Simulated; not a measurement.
# B3LYP/cc-pVDZ run of AlNH3OF (SMILES [NH2][Al]([OH])[F])

Aim: the vertical ionisation energy of AlNH3OF at B3LYP/cc-pVDZ, from 2 runs. 

The results are computed with an electronic-structure code.

124 further runs of the same task are left out: 124 set aside as unsound or not needed.

## Step 1: The system as given

AlNH3OF has 7 atoms, charge 0, and is taken as a singlet. As SMILES, `[NH2][Al]([OH])[F]`. Geometry: relaxed at PBE0-D4/def2-TZVP. This is one conformer, not always the lowest.

Bond lengths: N1–Al2 1.755 Å, Al2–O3 1.685 Å, Al2–F4 1.644 Å, N1–H5 1.006 Å, N1–H6 1.006 Å, O3–H7 0.954 Å. Angles: N1–Al2–O3 124.9°, N1–Al2–F4 118.1°, O3–Al2–F4 117.0°, Al2–N1–H5 123.7°, Al2–N1–H6 125.7°, Al2–O3–H7 124.9°, H5–N1–H6 110.6°.

## Step 2: A single-point energy at B3LYP/cc-pVDZ

run.yaml

```yaml
crystal:
  periodic: [false, false, false]
  atoms:
    - {symbol: N, position_ang: [-0.569800, 0.926800, -0.530800]}
    - {symbol: Al, position_ang: [-0.133300, -0.630000, 0.151800]}
    - {symbol: O, position_ang: [1.368400, -1.004200, 0.819000]}
    - {symbol: F, position_ang: [-1.265600, -1.822100, 0.146500]}
    - {symbol: H, position_ang: [-1.473200, 1.130200, -0.925100]}
    - {symbol: H, position_ang: [0.029600, 1.732300, -0.586700]}
    - {symbol: H, position_ang: [2.105200, -0.401000, 0.879500]}
basis:
  gaussian: {orbitals: cc-pVDZ}
output: {orbitals: {seedname: orbitals}}
hamiltonian: {xc: {name: B3LYP}}
accuracy: high
```

Launch:

```sh
$ dft run run.yaml --threads 1 --pin off --max-ram 2610MiB --events-out events.jsonl --progress --plain --runs-dir runs
```

The log of the run:

```text
Warning: RAYON_NUM_THREADS=1 ignored (pool sized by the plan → 1); use --threads N
Functional definition: B3LYP
  name "B3LYP"
  parameter a0 = 0.2
  parameter ax = 0.72
  parameter ac = 0.81
  exchange = (1 - a0 - ax)*slater_x + ax*b88_x + a0*exact_x
  correlation = (1 - ac)*vwn_rpa_c + ac*lyp_c
1649 factors; integrals over basis functions are off by at most 3.7e-9 eV
mean field evaluation 1: about -12891.6847 eV, gradient 8.4e1 eV
mean field evaluation 2: about -12871.1574 eV, gradient 1.3e2 eV
mean field evaluation 4: about -12904.4133 eV, gradient 6.2e0 eV
mean field evaluation 8: about -12904.5916 eV, gradient 3.4e-1 eV
mean field evaluation 16: about -12904.5918 eV, gradient 7.4e-6 eV
mean field -12904.59177015 eV, -474.2350005067 hartree, gradient 2.7e-8 eV, S^2 0.000000; 0 other end points of the search recorded, 0 dependent functions left out
reference -12904.59180837 eV, -474.2350019113 hartree; 20, 20 occupied and 55, 55 virtual orbitals, 1649 factors
Total energy: -12904.59180837 eV, -474.2350019113 hartree
```

It took 6 s on 1 thread of Arm Neoverse V1, shared host; peak memory 0.22 GiB.

## Step 3: The doublet cation

in.yaml

```yaml
crystal:
  periodic: [false, false, false]
  atoms:
    - {symbol: "N", position_ang: [-0.569800, 0.926800, -0.530800]}
    - {symbol: Al, position_ang: [-0.133300, -0.630000, 0.151800]}
    - {symbol: O, position_ang: [1.368400, -1.004200, 0.819000]}
    - {symbol: F, position_ang: [-1.265600, -1.822100, 0.146500]}
    - {symbol: H, position_ang: [-1.473200, 1.130200, -0.925100]}
    - {symbol: H, position_ang: [0.029600, 1.732300, -0.586700]}
    - {symbol: H, position_ang: [2.105200, -0.401000, 0.879500]}
basis:
  gaussian:
    orbitals: cc-pVDZ
total_charge: 1
magnetization:
  spin_polarized: true
  initial_magnetization: 1
hamiltonian:
  xc: {name: B3LYP}
accuracy: high
output: {orbitals: {seedname: orbitals}}
```

Launch:

```sh
$ dft run in.yaml --threads 1 --pin off --max-ram 2610MiB --events-out events.jsonl --progress --plain --runs-dir runs
```

The log of the run:

```text
Warning: RAYON_NUM_THREADS=1 ignored (pool sized by the plan → 1); use --threads N
[... 7 set-up lines as earlier in the session ...]
1646 factors; integrals over basis functions are off by at most 3.8e-9 eV
mean field evaluation 1: about -12875.3782 eV, gradient 7.4e1 eV
mean field evaluation 2: about -12786.6509 eV, gradient 1.5e2 eV
mean field evaluation 4: about -12889.1066 eV, gradient 3.4e1 eV
mean field evaluation 8: about -12894.3859 eV, gradient 3.5e-1 eV
mean field evaluation 16: about -12894.4981 eV, gradient 6.9e-4 eV
mean field evaluation 32: about -12894.2622 eV, gradient 2.3e0 eV
mean field -12894.49808277 eV, -473.8640643372 hartree, gradient 1.5e-8 eV, S^2 0.758519; 2 other end points of the search recorded, 0 dependent functions left out
reference -12894.49812090 eV, -473.8640657383 hartree; 20, 19 occupied and 55, 56 virtual orbitals, 1646 factors
Total energy: -12894.49812090 eV, -473.8640657383 hartree
```

Wall time 11 s (1 thread of Arm Neoverse V1, shared host); peak memory 0.32 GiB.

## Step 4: Outcome

Level: B3LYP/cc-pVDZ.

| quantity | value |
| --- | --- |
| singlet AlNH3OF: total energy | -474.23500 Eh |
| singlet AlNH3OF: HOMO energy | -7.16 eV |
| singlet AlNH3OF: LUMO energy | -0.39 eV |
| singlet AlNH3OF: HOMO–LUMO gap | 6.77 eV |
| doublet cation: total energy | -473.86407 Eh |
| doublet cation: HOMO energy (highest over α and β) | -14.62 eV |
| doublet cation: LUMO energy (lowest over α and β) | -12.95 eV |
| doublet cation: ⟨S²⟩ | 0.759 |
| vertical ionisation energy (to the doublet cation) | 10.094 eV |

What this shows: Removing an electron at fixed nuclei costs 10.09 eV (974 kJ/mol). −ε(HOMO) before ionisation, 7.16 eV, is 2.93 eV below this ionisation energy.
